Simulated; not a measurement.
# CdAg: a line through a two-coordinate scan

The task here is to estimate one member of a computed series from the others.

Computed with an electronic-structure code (DFT PBE, scalar-relativistic, plane waves, PAW, unless a step's input says otherwise).

27 further runs of the same task are left out: 27 set aside as unsound or not needed.

## The starting structure

Symmetry: Pm-3m, No. 221, cubic system. The conventional cell has a = 3.388 Å, b = 3.388 Å, c = 3.388 Å, α = 90.00°, β = 90.00°, γ = 90.00°. Around Cd (site symmetry m-3m) lie 8 Ag at 2.93 Å. Ag (site symmetry m-3m) has 8 Cd at 2.93 Å as nearest neighbours.

As a file:

```
CELL_PARAMETERS angstrom
3.38791 0.00000 0.00000
0.00000 3.38791 0.00000
0.00000 0.00000 3.38791
ATOMIC_POSITIONS crystal
Cd 0.50000 0.50000 0.50000
Ag 0.00000 0.00000 0.00000
```

It is the result of an earlier relaxation at this level (volume 19.44 Å³/atom; gap on the mesh: none (metal)).

## What is varied

The energy is mapped over volume and the cell's shape.

- volume per atom: 7 values from 17.89 to 21.00 Å³
- c/a of the conventional cell: 9 values from 0.870 to 1.518

Nothing else is relaxed (symmetry fixes all fractional coordinates). Energies count from the relaxed crystal. Points are written as (first, second).

Set-up of the first run:

input.yaml

```yaml
crystal:
  lattice:
    - [2.934471919, 0.0, 0.0]
    - [0.0, 2.934471919, 0.0]
    - [0.0, 0.0, 4.154625343]
  atoms:
    - { symbol: Cd, position: [0.5, 0.5, 0.5] }
    - { symbol: Ag, position: [0.0, 0.0, 0.0] }
basis:
  ecutwfc: 420
kpoints:
  mp_grid: { grid: [14, 14, 14] }
hamiltonian:
  xc: pbe
scf:
  occupations: { method: gaussian, width: 0.15 }
output:
  forces: true
  stress: true
  eigenvalues: true
```

Started as:

```console
$ dft run input.yaml --threads 1 --pin off --max-ram 2048MiB --backend cpu --events-out ev --progress --plain --runs-dir out
```

Among the steps run: Point (17.89 Å³, 1.416); Grid point (18.41 Å³, 1.416); Grid point (18.93 Å³, 1.416); The run at (19.44 Å³, 1.416); Grid point (19.96 Å³, 1.416); The run at (21.00 Å³, 1.416).

One table of the session follows, with a row left open; its other results are not shown here.

| volume per atom (Å³) | energy (meV/atom) | slope (meV/atom per Å³) | pressure (GPa) |
| --- | --- | --- | --- |
| 17.89 | 37.0 | −48 | 7.7 |
| 18.41 | 17.3 | −29 | 4.6 |
| 18.93 | 6.6 | −13 | 2.1 |
| 19.44 | 3.5 | 0 | −0.1 |
| 19.96 | ? | ? | ? |
| 20.48 | 15.1 | 21 | −3.3 |
| 21.00 | 27.9 | 28 | −4.5 |

Estimate the missing values for volume per atom (Å³) = 19.96.

Worked estimate for «energy (meV/atom)». A straight line through the neighbours (19.44, 3.5) and (20.48, 15.1) gives 3.5 + (15.1 − 3.5) × (19.96 − 19.44) / (20.48 − 19.44) = 9.3; a parabola fitted to 4 rows on both sides gives 6.6.

The run gave: energy (meV/atom): 6.7; slope (meV/atom per Å³): 12; pressure (GPa): −1.8. In «energy (meV/atom)» the line misses by +2.6 and the parabola by -0.1.

Energies count from the relaxed crystal. Rows without a step come from runs not printed here or follow by symmetry. Slopes come from the forces (and the stress, where the cell changes), not from differences of energies.

In words: The lowest point of the line is at 19.44 Å³, 3.5 meV/atom from the zero. A fit to energies and slopes at the lowest point and its two neighbours puts the minimum at 19.425 Å³, with a curvature of about 24 meV/atom per (Å³)². V·d²E/dV² there is about 73 GPa, a bulk modulus under this line's constraint. The highest point computed, at 17.89 Å³, lies 33.5 meV/atom above the lowest. This is one cut through a surface in two coordinates; the map's lowest point lies off it.

Run times: 8 timed runs behind this (inputs of 2 atoms) needed 14 s to 17 min of wall time each (median 18 s), on one thread of Arm Neoverse N1. Among them: PBE single point (6 runs), 14 to 26 s each; PBE cell relaxation, 30 s. The times give a sense of scale, and aren't a controlled comparison. The hosts were shared with other jobs. The program was a development build.
